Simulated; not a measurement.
# Na2CO3: one candidate structure, part 2 of 2

Aim: relax Na2CO3 from this start, Li3CeBi2 type (P-3m1, No. 164), and see where it ends.

DFT PBE, scalar-relativistic, plane waves, PAW. The steps go on from the part before.

## (4) Relaxing cell and atoms

Input file input.yaml:

```yaml
crystal:
  lattice:
    - [2.808860905, 0.0, 0.0]
    - [-1.4044304525, 2.4325448994, 0.0]
    - [0.0, 0.0, 8.5831227368]
  atoms:
    - { symbol: Na, position: [0.3333333333, 0.6666666667, 0.3262117225] }
    - { symbol: Na, position: [0.6666666667, 0.3333333333, 0.6737882775] }
    - { symbol: C, position: [0.0, 0.0, 0.0] }
    - { symbol: O, position: [0.3333333333, 0.6666666667, 0.893107285] }
    - { symbol: O, position: [0.6666666667, 0.3333333333, 0.106892715] }
    - { symbol: O, position: [0.0, 0.0, 0.5] }
basis:
  ecutwfc: 420
kpoints:
  mp_grid: { grid: [18, 18, 6] }
hamiltonian:
  xc: pbe
scf:
  occupations: { method: gaussian, width: 0.1 }
output:
  forces: true
  stress: true
  eigenvalues: true
relax:
  adjacent_minimum: "off"
  f_tol: 0.01
  max_steps: 80
  cell: { stress_tol: 0.05 }
```

The run is started by

```sh
$ dft run input.yaml --threads 1 --pin off --max-ram 2560MiB --backend cpu --events-out ev --progress --plain --runs-dir out
```

The log of the run:

```text
Warning: RAYON_NUM_THREADS=1 ignored (pool sized by the plan → 1); use --threads N
[... 10 set-up lines as earlier in the session ...]
Crystal: 6 atoms, lattice volume = 58.646 Å³
Basis set: ecut = 420 eV, 1133 PW (Γ), exchange–correlation on 40×40×120 points (8 copies of the dense FFT grid, shifted against one another)
Bands: 26, of which v1, the nominal top of the filled ones, is band 20 counted from 1 (19 counted from 0)
[... 1 set-up line as earlier in the session ...]
Space group: P-3m1 (ITA 164), of the structure as read, at distance tolerance 3.9e-5 Å
k-points: 202 of 1944
[... 10 set-up lines as earlier in the session ...]
SCF iter   1: F=—  HF=-4918.105014 eV  |F-HF|=—  |Δ(HF+E_count)|=         —  Δρ=1.46e-2  dr2=4.90e-1  ethr=1.77e-3  ⟨swp⟩=5.7  Hψ=22022  notcnv=0  defer=31
preconditioner: auto → LDOS  [metal: Δε(μ)=0.007 eV  Ē_g=17.089 eV  σ=0.100 eV  W_gap=0.04  n_scr=6 (ndim 8)  ℏωp=29.1 eV  f_vac=0.026  D(μ)=4.37/eV (n_scr^D=52)  β→1.0]
SCF iter   2: F=—  HF=-4918.090537 eV  |F-HF|=—  |Δ(HF+E_count)|=   1.45e-2  Δρ=2.35e-3  dr2=3.65e-3  ethr=1.23e-3  ⟨swp⟩=1.9  Hψ=7046  notcnv=0  defer=226
SCF iter   3: F=—  HF=-4918.093239 eV  |F-HF|=—  |Δ(HF+E_count)|=   2.70e-3  Δρ=6.98e-4  dr2=4.39e-4  ethr=9.13e-6  ⟨swp⟩=3.0  Hψ=9759  notcnv=0  defer=226
SCF iter   4: F=—  HF=-4918.093188 eV  |F-HF|=—  |Δ(HF+E_count)|=   5.16e-5  Δρ=2.54e-4  dr2=7.12e-5  ethr=1.10e-6  ⟨swp⟩=2.1  Hψ=6461  notcnv=0  defer=226
SCF iter   5: F=—  HF=-4918.093250 eV  |F-HF|=—  |Δ(HF+E_count)|=   6.19e-5  Δρ=7.77e-5  dr2=3.69e-6  ethr=1.78e-7  ⟨swp⟩=2.1  Hψ=8758  notcnv=0  defer=226
SCF iter   6: F=—  HF=-4918.093249 eV  |F-HF|=—  |Δ(HF+E_count)|=   4.38e-7  Δρ=2.98e-5  dr2=6.23e-7  ethr=9.22e-9  ⟨swp⟩=2.4  Hψ=8850  notcnv=0  defer=226
SCF iter   7: F=-4918.093249 eV  HF=-4918.093249 eV  |F-HF|=1.09e-8  |Δ(HF+E_count)|=   6.61e-8  Δρ=4.65e-6  dr2=1.52e-8  ethr=2.50e-10  ⟨swp⟩=5.5  Hψ=21449  notcnv=0
SCF 1 converged in 7 iterations: F = -4918.093249 eV  dr2 = 1.52e-8
relax step   1: F+E_penalty+E_count = -4918.09324921 eV  Δ(F+E_penalty+E_count) = +0.000e0 eV  max|allowed force component| = 1.142e-1 eV/Å  Δτ_max = 0.0000 Å  P = -0.166 GPa  Ω = 58.646 Å³  (7 SCF iters, dr2 threshold 1.00e-7 eV, accepted)
Crystal: 6 atoms, lattice volume = 58.515 Å³
Basis set: ecut = 420 eV, 1145 PW (Γ), exchange–correlation on 40×40×120 points (8 copies of the dense FFT grid, shifted against one another)
Initial density: handed on by an earlier stage of this run
Initial wavefunctions: those handed on with the density
iter 1 solved again at ethr=3.92e-6 eV; its pass at ethr=3.10e-3 eV (dr2=1.57e-3 eV) is discarded
SCF iter   1: F=—  HF=-4918.095289 eV  |F-HF|=—  |Δ(HF+E_count)|=         —  Δρ=1.57e-3  dr2=1.65e-3  ethr=3.92e-6  ⟨swp⟩=2.0  Hψ=24976  notcnv=0
preconditioner: auto → LDOS  [metal: Δε(μ)=0.012 eV  Ē_g=17.146 eV  σ=0.100 eV  W_gap=0.07  n_scr=6 (ndim 8)  ℏωp=29.1 eV  f_vac=0.022  D(μ)=3.49/eV (n_scr^D=38)  β→1.0]
SCF iter   2: F=—  HF=-4918.095192 eV  |F-HF|=—  |Δ(HF+E_count)|=   9.69e-5  Δρ=3.74e-4  dr2=1.01e-4  ethr=3.92e-6  ⟨swp⟩=1.1  Hψ=5284  notcnv=0
SCF iter   3: F=—  HF=-4918.095256 eV  |F-HF|=—  |Δ(HF+E_count)|=   6.39e-5  Δρ=1.50e-4  dr2=8.86e-6  ethr=2.52e-7  ⟨swp⟩=2.0  Hψ=7163  notcnv=0
SCF iter   4: F=-4918.095253 eV  HF=-4918.095253 eV  |F-HF|=1.87e-7  |Δ(HF+E_count)|=   2.43e-6  Δρ=2.86e-5  dr2=3.48e-7  ethr=1.50e-9  ⟨swp⟩=3.0  Hψ=19967  notcnv=0
SCF 2 converged in 4 iterations: F = -4918.095253 eV  dr2 = 3.48e-7
relax step   2: F+E_penalty+E_count = -4918.09525318 eV  Δ(F+E_penalty+E_count) = -2.004e-3 eV  max|allowed force component| = 3.339e-2 eV/Å  Δτ_max = 0.0074 Å  P = -0.196 GPa  Ω = 58.515 Å³  energy of the carried Pulay correction = +5.250e-4 eV  (4 SCF iters, dr2 threshold 6.00e-7 eV, accepted)
Crystal: 6 atoms, lattice volume = 58.485 Å³
iter 1 solved again at ethr=4.55e-6 eV; its pass at ethr=3.10e-3 eV (dr2=1.82e-3 eV) is discarded
SCF iter   1: F=—  HF=-4918.095493 eV  |F-HF|=—  |Δ(HF+E_count)|=         —  Δρ=9.03e-4  dr2=1.82e-3  ethr=4.55e-6  ⟨swp⟩=1.0  Hψ=19713  notcnv=0
preconditioner: auto → LDOS  [metal: Δε(μ)=0.005 eV  Ē_g=17.159 eV  σ=0.100 eV  W_gap=0.03  n_scr=6 (ndim 8)  ℏωp=29.1 eV  f_vac=0.023  D(μ)=3.48/eV (n_scr^D=38)  β→1.0]
SCF iter   2: F=—  HF=-4918.095429 eV  |F-HF|=—  |Δ(HF+E_count)|=   6.39e-5  Δρ=1.28e-4  dr2=2.81e-6  ethr=4.54e-6  ⟨swp⟩=1.0  Hψ=5252  notcnv=0
SCF iter   3: F=—  HF=-4918.095509 eV  |F-HF|=—  |Δ(HF+E_count)|=   8.01e-5  Δρ=3.62e-5  dr2=1.62e-6  ethr=1.03e-9  ⟨swp⟩=5.4  Hψ=22524  notcnv=0
SCF iter   4: F=-4918.095509 eV  HF=-4918.095509 eV  |F-HF|=8.62e-8  |Δ(HF+E_count)|=   1.55e-7  Δρ=1.12e-5  dr2=1.09e-7  ethr=1.03e-9  ⟨swp⟩=2.1  Hψ=18561  notcnv=0
SCF 3 converged in 4 iterations: F = -4918.095509 eV  dr2 = 1.09e-7
relax step   3: F+E_penalty+E_count = -4918.09550903 eV  Δ(F+E_penalty+E_count) = -2.559e-4 eV  max|allowed force component| = 4.617e-3 eV/Å  Δτ_max = 0.0011 Å  P = -0.102 GPa  Ω = 58.485 Å³  energy of the carried Pulay correction = +6.451e-4 eV  (4 SCF iters, dr2 threshold 4.13e-7 eV, accepted)
Crystal: 6 atoms, lattice volume = 58.446 Å³
iter 1 solved again at ethr=2.51e-6 eV; its pass at ethr=3.10e-3 eV (dr2=1.00e-3 eV) is discarded
SCF iter   1: F=—  HF=-4918.095637 eV  |F-HF|=—  |Δ(HF+E_count)|=         —  Δρ=6.54e-4  dr2=1.00e-3  ethr=2.51e-6  ⟨swp⟩=1.0  Hψ=19719  notcnv=0
preconditioner: auto → LDOS  [metal: Δε(μ)=0.004 eV  Ē_g=17.162 eV  σ=0.100 eV  W_gap=0.03  n_scr=6 (ndim 8)  ℏωp=29.1 eV  f_vac=0.022  D(μ)=3.48/eV (n_scr^D=38)  β→1.0]
SCF iter   2: F=—  HF=-4918.095605 eV  |F-HF|=—  |Δ(HF+E_count)|=   3.22e-5  Δρ=9.20e-5  dr2=1.13e-6  ethr=2.51e-6  ⟨swp⟩=1.0  Hψ=5252  notcnv=0
SCF iter   3: F=—  HF=-4918.095681 eV  |F-HF|=—  |Δ(HF+E_count)|=   7.58e-5  Δρ=2.90e-5  dr2=1.26e-6  ethr=6.55e-11  ⟨swp⟩=6.2  Hψ=23368  notcnv=0
SCF iter   4: F=—  HF=-4918.095681 eV  |F-HF|=—  |Δ(HF+E_count)|=   6.43e-8  Δρ=1.12e-5  dr2=1.04e-7  ethr=2.83e-9  ⟨swp⟩=2.0  Hψ=6282  notcnv=0
SCF iter   5: F=-4918.095681 eV  HF=-4918.095681 eV  |F-HF|=2.19e-9  |Δ(HF+E_count)|=   1.67e-8  Δρ=2.49e-6  dr2=3.33e-9  ethr=6.55e-11  ⟨swp⟩=4.0  Hψ=14490  notcnv=0
SCF 4 converged in 5 iterations: F = -4918.095681 eV  dr2 = 3.33e-9
relax step   4: F+E_penalty+E_count = -4918.09568053 eV  Δ(F+E_penalty+E_count) = -1.715e-4 eV  max|allowed force component| = 1.105e-3 eV/Å  Δτ_max = 0.0004 Å  P = -0.033 GPa  Ω = 58.446 Å³  energy of the carried Pulay correction = +8.003e-4 eV  (5 SCF iters, dr2 threshold 2.62e-8 eV, accepted)
Initial wavefunctions: pseudopotential atomic-orbital guess (no wavefunctions were taken with the density)
iter 1 solved again at ethr=2.36e-8 eV; its pass at ethr=3.10e-3 eV (dr2=9.45e-6 eV) is discarded
SCF iter   1: F=—  HF=-4918.094789 eV  |F-HF|=—  |Δ(HF+E_count)|=         —  Δρ=1.34e-4  dr2=3.46e-7  ethr=2.36e-8  ⟨swp⟩=3.0  Hψ=35318  notcnv=0
preconditioner: auto → LDOS  [metal: Δε(μ)=0.005 eV  Ē_g=17.159 eV  σ=0.100 eV  W_gap=0.03  n_scr=6 (ndim 8)  ℏωp=29.1 eV  f_vac=0.022  D(μ)=3.49/eV (n_scr^D=38)  β→1.0]
SCF iter   2: F=—  HF=-4918.095000 eV  |F-HF|=—  |Δ(HF+E_count)|=   2.11e-4  Δρ=1.16e-5  dr2=1.75e-7  ethr=8.64e-10  ⟨swp⟩=2.0  Hψ=9313  notcnv=0
SCF iter   3: F=—  HF=-4918.095000 eV  |F-HF|=—  |Δ(HF+E_count)|=   1.02e-8  Δρ=2.70e-6  dr2=6.42e-9  ethr=4.39e-10  ⟨swp⟩=1.0  Hψ=5252  notcnv=0
SCF iter   4: F=—  HF=-4918.095000 eV  |F-HF|=—  |Δ(HF+E_count)|=   6.05e-9  Δρ=1.25e-6  dr2=1.27e-9  ethr=1.61e-11  ⟨swp⟩=2.5  Hψ=7854  notcnv=0
SCF iter   5: F=—  HF=-4918.095000 eV  |F-HF|=—  |Δ(HF+E_count)|=  2.52e-10  Δρ=3.77e-7  dr2=1.17e-10  ethr=3.18e-12  ⟨swp⟩=2.0  Hψ=6554  notcnv=0
SCF iter   6: F=-4918.095000 eV  HF=-4918.095000 eV  |F-HF|=9.09e-13  |Δ(HF+E_count)|=  3.73e-11  Δρ=6.38e-8  dr2=1.71e-12  ethr=1.00e-12  ⟨swp⟩=3.9  Hψ=14581  notcnv=0
SCF 5 converged in 6 iterations: F = -4918.095000 eV  dr2 = 1.71e-12
relax step   5: F+E_penalty+E_count = -4918.09500000 eV  Δ(F+E_penalty+E_count) = +6.805e-4 eV  max|allowed force component| = 1.165e-3 eV/Å  Δτ_max = 0.0000 Å  P = -0.051 GPa  Ω = 58.446 Å³  stress off target by 1.16e-1 GPa  SCF on the basis re-selected at this cell (its energy is not comparable with the rows above)  (6 SCF iters)
basis re-selected at this cell: Δ(F+E_penalty+E_count) = +6.805e-4 eV, ΔP = -0.017 GPa vs the last step (what re-selecting the basis moved, of the pressure what is left beyond the Pulay correction that the steps carried, after the strain that the cell walked since its last selection, with what the two solves' SCF thresholds leave and, on support functions, any second-order correction that the steps lacked; it is no measure of the basis error at this ecutwfc). This SCF's stress stands 1.16e-1 GPa from its target on what of the cell is left free (relax.cell.stress_tol is 5.00e-2 GPa) and its largest allowed force component is 1.16e-3 eV/Å (relax.f_tol is 1.00e-2 eV/Å): not within both, so this SCF does not close the relaxation
Crystal: 6 atoms, lattice volume = 58.422 Å³
iter 1 solved again at ethr=4.37e-6 eV; its pass at ethr=3.10e-3 eV (dr2=1.75e-3 eV) is discarded
SCF iter   1: F=—  HF=-4918.095060 eV  |F-HF|=—  |Δ(HF+E_count)|=         —  Δρ=9.72e-4  dr2=1.74e-3  ethr=4.37e-6  ⟨swp⟩=1.0  Hψ=19729  notcnv=0
preconditioner: auto → LDOS  [metal: Δε(μ)=0.012 eV  Ē_g=17.163 eV  σ=0.100 eV  W_gap=0.07  n_scr=6 (ndim 8)  ℏωp=29.1 eV  f_vac=0.021  D(μ)=3.49/eV (n_scr^D=38)  β→1.0]
SCF iter   2: F=—  HF=-4918.095005 eV  |F-HF|=—  |Δ(HF+E_count)|=   5.53e-5  Δρ=1.44e-4  dr2=4.10e-6  ethr=4.36e-6  ⟨swp⟩=1.0  Hψ=5252  notcnv=0
SCF iter   3: F=—  HF=-4918.095084 eV  |F-HF|=—  |Δ(HF+E_count)|=   7.92e-5  Δρ=5.01e-5  dr2=1.96e-6  ethr=8.47e-11  ⟨swp⟩=6.3  Hψ=24253  notcnv=0
SCF iter   4: F=—  HF=-4918.095084 eV  |F-HF|=—  |Δ(HF+E_count)|=   1.51e-7  Δρ=2.12e-5  dr2=5.04e-7  ethr=4.89e-9  ⟨swp⟩=2.0  Hψ=6997  notcnv=0
SCF iter   5: F=-4918.095084 eV  HF=-4918.095084 eV  |F-HF|=2.95e-8  |Δ(HF+E_count)|=   1.21e-8  Δρ=6.74e-6  dr2=3.27e-8  ethr=8.47e-11  ⟨swp⟩=3.0  Hψ=18981  notcnv=0
SCF 6 converged in 5 iterations: F = -4918.095084 eV  dr2 = 3.27e-8
relax step   6: F+E_penalty+E_count = -4918.09508371 eV  Δ(F+E_penalty+E_count) = -8.371e-5 eV  max|allowed force component| = 6.634e-3 eV/Å  Δτ_max = 0.0008 Å  P = -0.023 GPa  Ω = 58.422 Å³  energy of the carried Pulay correction = +5.604e-5 eV  (5 SCF iters, dr2 threshold 3.39e-8 eV, accepted)
iter 1 solved again at ethr=2.26e-8 eV; its pass at ethr=3.10e-3 eV (dr2=9.05e-6 eV) is discarded
SCF iter   1: F=—  HF=-4918.094933 eV  |F-HF|=—  |Δ(HF+E_count)|=         —  Δρ=8.69e-5  dr2=2.15e-7  ethr=2.26e-8  ⟨swp⟩=3.0  Hψ=35381  notcnv=0
preconditioner: auto → LDOS  [metal: Δε(μ)=0.005 eV  Ē_g=17.165 eV  σ=0.100 eV  W_gap=0.03  n_scr=6 (ndim 8)  ℏωp=29.1 eV  f_vac=0.021  D(μ)=3.47/eV (n_scr^D=38)  β→1.0]
SCF iter   2: F=—  HF=-4918.095064 eV  |F-HF|=—  |Δ(HF+E_count)|=   1.31e-4  Δρ=5.18e-6  dr2=4.46e-8  ethr=5.37e-10  ⟨swp⟩=2.0  Hψ=9330  notcnv=0
SCF iter   3: F=—  HF=-4918.095064 eV  |F-HF|=—  |Δ(HF+E_count)|=   1.11e-9  Δρ=1.47e-6  dr2=2.72e-9  ethr=1.12e-10  ⟨swp⟩=1.0  Hψ=5252  notcnv=0
SCF iter   4: F=—  HF=-4918.095064 eV  |F-HF|=—  |Δ(HF+E_count)|=  9.98e-10  Δρ=1.03e-6  dr2=4.83e-10  ethr=6.80e-12  ⟨swp⟩=2.0  Hψ=6452  notcnv=0
SCF iter   5: F=—  HF=-4918.095064 eV  |F-HF|=—  |Δ(HF+E_count)|=  1.53e-10  Δρ=3.72e-7  dr2=9.38e-11  ethr=1.21e-12  ⟨swp⟩=2.0  Hψ=9093  notcnv=0
SCF iter   6: F=-4918.095064 eV  HF=-4918.095064 eV  |F-HF|=9.09e-13  |Δ(HF+E_count)|=  2.18e-11  Δρ=9.74e-8  dr2=2.61e-12  ethr=1.00e-12  ⟨swp⟩=3.9  Hψ=14706  notcnv=0
SCF 7 converged in 6 iterations: F = -4918.095064 eV  dr2 = 2.61e-12
relax step   7: F+E_penalty+E_count = -4918.09506427 eV  Δ(F+E_penalty+E_count) = +1.944e-5 eV  max|allowed force component| = 6.946e-3 eV/Å  Δτ_max = 0.0000 Å  P = -0.024 GPa  Ω = 58.422 Å³  stress off target by 3.98e-2 GPa  SCF on the basis re-selected at this cell (its energy is not comparable with the rows above)  (6 SCF iters)
basis re-selected at this cell: Δ(F+E_penalty+E_count) = +1.944e-5 eV, ΔP = -0.001 GPa vs the last step (what re-selecting the basis moved, of the pressure what is left beyond the Pulay correction that the steps carried, after the strain that the cell walked since its last selection, with what the two solves' SCF thresholds leave and, on support functions, any second-order correction that the steps lacked; it is no measure of the basis error at this ecutwfc). This SCF's stress stands 3.98e-2 GPa from its target on what of the cell is left free (relax.cell.stress_tol is 5.00e-2 GPa) and its largest allowed force component is 6.95e-3 eV/Å (relax.f_tol is 1.00e-2 eV/Å): within both
SCF converged after 6 iterations
Free energy (F): -4918.095064 eV
Harris-Foulkes:  -4918.095064 eV  (|F-HF|=9.09e-13)
Internal energy: -4918.077703 eV  (E = F + TS)
E sigma→0 (E₀):  -4918.086384 eV
Entropy (-TS):   -0.017361 eV (-2.894 meV/atom)
Fermi energy:    6.805294 eV
--- Per-component energies (eV) ---
  E_band       = -387.417222
  E_kinetic    = 837.270383
  E_local      = -3124.169803  (includes V_loc(G=0)·N_el)
  E_nonlocal   = 403.484562
  E_hartree    = 1060.244105
  E_xc         = -344.272622
  E_vxc        = -438.130731  (∫ρ·V_xc dr)
  E_paw        = -1094.493473  (= ΣΔE_a)
  E_vpaw       = -186.366318  (= ΣTr[D̂ρ^β])
  E_aug_tail   = 0.006526  (compensation charges beyond the density's cutoff)
  E_ewald      = -2656.147380
  E_smearing   = -0.017361  (= −TS)
  E_closure    = -0.000000  (closes the sum)
  Σ components = -4918.095064   (vs F -4918.095064, Δ=0.00e0)
--- Forces (eV/Å), atoms counted from 1 ---
  atom   1  Na    -0.00000000     0.00000000     0.00694621
  atom   2  Na    -0.00000000    -0.00000000    -0.00694621
  atom   3  C      0.00000000     0.00000000     0.00000000
  atom   4  O     -0.00000000     0.00000000    -0.00082673
  atom   5  O     -0.00000000    -0.00000000     0.00082673
  atom   6  O      0.00000000    -0.00000000     0.00000000
  max |Σ_I F_I| component: 4.86e-17 eV/Å
--- Stress (GPa, compression-positive) ---
       -0.015730       0.000000      -0.000000
       -0.000000      -0.015730      -0.000000
       -0.000000      -0.000000      -0.039836
  P = ⅓ Tr σ = -0.0238 GPa (-0.238 kbar)
--- Band table (eV; the first three rows and the last of 202) ---
  k-point 0: bands = ["-43.7088", "-43.7041", "-15.8810", "-15.5924", "-15.4753", "-15.4753", "-15.4744", "-15.4744", "-15.0211", "-12.2658", "-9.4325", "-1.9447", "2.8247", "2.8247", "3.0644", "3.5694", "3.5694", "4.7334", "5.3763", "7.2919", "7.2919", "7.2942", "9.5484", "9.5484", "11.6505", "13.4883"]
  k-point 1: bands = ["-43.7088", "-43.7041", "-15.8661", "-15.6191", "-15.4753", "-15.4753", "-15.4744", "-15.4744", "-15.0074", "-12.2693", "-9.4303", "-1.9497", "2.8246", "2.8246", "3.1264", "3.5692", "3.5692", "4.5584", "5.5002", "7.2877", "7.2919", "7.2919", "9.5482", "9.5482", "11.6598", "13.4624"]
  k-point 2: bands = ["-43.7088", "-43.7041", "-15.8235", "-15.6834", "-15.4753", "-15.4753", "-15.4744", "-15.4744", "-14.9818", "-12.2763", "-9.4258", "-1.9594", "2.8248", "2.8248", "3.2831", "3.5693", "3.5693", "4.2554", "5.6700", "7.2749", "7.2921", "7.2921", "9.5481", "9.5481", "11.6793", "13.4114"]
  k-point 201: bands = ["-43.6468", "-43.6468", "-15.8180", "-15.7633", "-15.7633", "-15.7567", "-15.4841", "-15.4841", "-12.1080", "-12.1080", "-8.5057", "-5.3221", "-0.6710", "-0.6710", "0.1332", "3.7061", "3.7061", "4.9162", "4.9162", "5.6087", "7.5690", "11.0628", "11.3697", "11.3697", "16.1586", "16.3926"]
--- Relaxed structure (5 steps of the walk, 5 accepted, 2 SCFs on fresh bases) ---
  F+E_penalty+E_count = -4918.09506427 eV   max|allowed force component| = 6.946e-3 eV/Å   (the final SCF, on the basis selected at the relaxed cell)
  cell:  # Å, volume = 58.4222 Å³
    - [2.798909637483163, -2.227812114492759e-33, -9.305754806473154e-20]
    - [-1.3994548187415814, 2.4239268489575134, 4.652877403236569e-20]
    - [-2.843588143534967e-19, 2.836497525160649e-34, 8.611313000732919]
  atoms:
    - { symbol: Na, position: [0.33333333333333326, 0.6666666666666665, 0.32624578120581793] }
    - { symbol: Na, position: [0.6666666666666666, 0.33333333333333326, 0.6737542187941823] }
    - { symbol: C, position: [1.2402117457594339e-35, -5.2232490469623734e-36, 4.210597182914967e-21] }
    - { symbol: O, position: [0.33333333333333326, 0.6666666666666665, 0.8924136574521672] }
    - { symbol: O, position: [0.6666666666666666, 0.33333333333333326, 0.10758634254783282] }
    - { symbol: O, position: [0.0, -6.872696114424179e-36, 0.5] }
```

Wall time 1.8 min (1 thread of Arm Neoverse V2, shared host); peak memory 0.5 GiB.

Step by step:

```
step  energy from step 1 (eV/cell)  largest force component (eV/Å)  pressure (GPa)  volume (Å³)
   1                        0.0000                          0.1142           -0.17        58.65
   2                       -0.0020                          0.0334           -0.20        58.51
   3                       -0.0023                          0.0046           -0.10        58.49
   4                       -0.0024                          0.0011           -0.03        58.45
   5                       -0.0018                          0.0012           -0.05        58.45
   6                       -0.0018                          0.0066           -0.02        58.42
   7                       -0.0018                          0.0069           -0.02        58.42
```

Step 1 is the start. Steps 5, 7 each repeat the geometry before them on a plane-wave basis chosen anew, so the energy can jump there without any move.

|  | before | after | change |
| --- | --- | --- | --- |
| a (Å) | 2.809 | 2.799 | -0.4 % |
| b (Å) | 2.809 | 2.799 | -0.4 % |
| c (Å) | 8.583 | 8.611 | +0.3 % |
| volume (Å³/atom) | 9.77 | 9.74 | -0.4 % |
| shortest distance (Å) | 1.863 | 1.863 | 0.0 % |
| space group (0.01 Å) | P-3m1 | P-3m1 | same |

The run keeps the 12 symmetry operations of the start, so it could not have lowered the symmetry.

## (5) Changing settings: mp_grid.grid [27, 27, 9], occupations.method cold, occupations.width 0.005

Input file input.yaml:

```yaml
crystal:
  lattice:
    - [2.7989096375, 0.0, 0.0]
    - [-1.3994548187, 2.423926849, 0.0]
    - [0.0, 0.0, 8.6113130007]
  atoms:
    - { symbol: Na, position: [0.3333333333, 0.6666666667, 0.3262457812] }
    - { symbol: Na, position: [0.6666666667, 0.3333333333, 0.6737542188] }
    - { symbol: C, position: [0.0, 0.0, 0.0] }
    - { symbol: O, position: [0.3333333333, 0.6666666667, 0.8924136575] }
    - { symbol: O, position: [0.6666666667, 0.3333333333, 0.1075863425] }
    - { symbol: O, position: [0.0, 0.0, 0.5] }
basis:
  ecutwfc: 420
kpoints:
  mp_grid: { grid: [27, 27, 9] }
hamiltonian:
  xc: pbe
scf:
  occupations: { method: cold, width: 0.005 }
output:
  forces: true
  eigenvalues: true
  stress: true
```

The run is started by

```sh
$ dft run input.yaml --threads 1 --pin off --max-ram 2560MiB --backend cpu --events-out ev --progress --plain --runs-dir out
```

The log of the run, cut to the lines that bear on the results:

```text
Warning: RAYON_NUM_THREADS=1 ignored (pool sized by the plan → 1); use --threads N
[...]
[... 5 set-up lines as earlier in the session ...]
[...]
Crystal: 6 atoms, lattice volume = 58.422 Å³
Basis set: ecut = 420 eV, 1145 PW (Γ), exchange–correlation on 40×40×120 points (8 copies of the dense FFT grid, shifted against one another)
Bands: 26, of which v1, the nominal top of the filled ones, is band 20 counted from 1 (19 counted from 0)
[... 2 set-up lines as earlier in the session ...]
k-points: 619 of 6561
[...]
Stability not checked: this state was not tested for a lower state beside it, because cold or Methfessel-Paxton smearing, or corrected tetrahedra, fill the levels in a way that the test cannot read (fill_not_monotonic; see scf.lower_state_search)
Free energy (F): -4918.085972 eV
[...]
E sigma→0 (E₀):  -4918.085974 eV
Entropy (-TS):   0.000005 eV (0.001 meV/atom)
Fermi energy:    6.807690 eV
[...]
--- Forces (eV/Å), atoms counted from 1 ---
  atom   1  Na     0.00000000     0.00000000     0.00834541
  atom   2  Na     0.00000000    -0.00000000    -0.00834541
  atom   3  C      0.00000000     0.00000000     0.00000000
  atom   4  O     -0.00000000     0.00000000     0.01742564
  atom   5  O      0.00000000    -0.00000000    -0.01742564
  atom   6  O      0.00000000    -0.00000000     0.00000000
[...]
--- Stress (GPa, compression-positive) ---
        0.013616      -0.000000       0.000000
       -0.000000       0.013616      -0.000000
        0.000000      -0.000000      -0.110834
  P = ⅓ Tr σ = -0.0279 GPa (-0.279 kbar)
--- Band table (eV; the first three rows and the last of 619) ---
[... band rows left out ...]
[...]
```

It took 67 s on 1 thread of Arm Neoverse V2, shared host; peak memory 0.84 GiB.

```csv
run,ending,energy change,pressure (GPa),gap (eV),force (eV/Å),cycles,time
step 4,converged,0,0.0,0.00,0.01,-,1.8 min
variant,converged,+0.1 meV/atom (σ→0),0.0,0.00,0.02,14,67 s
```

Changing the k-point mesh and smearing leaves the energy as it was (+0.1 meV/atom).

## (6) Results

What follows sums up all 2 parts. Changes of volume or cell count from the first structure of part 1.

Formation energies count from the elements, computed with the same settings in runs not shown here.

| quantity | value |
| --- | --- |
| cell | a = 2.799 Å, b = 2.799 Å, c = 8.611 Å, α = 90.00°, β = 90.00°, γ = 120.00° |
| space group | P-3m1 (No. 164) |
| volume | 9.74 Å³/atom |
| gap on the mesh | none (metal) |
| formation energy from the elements | +0.099 eV/atom |

The space group stayed P-3m1, and from the first guess the volume went from 11.61 to 9.74 Å³/atom. The formation energy of +0.10 eV/atom is positive, so the elements lie lower than this structure; another structure of the compound can lie lower. The final runs have no spin polarisation, so a magnetic state may lie lower.
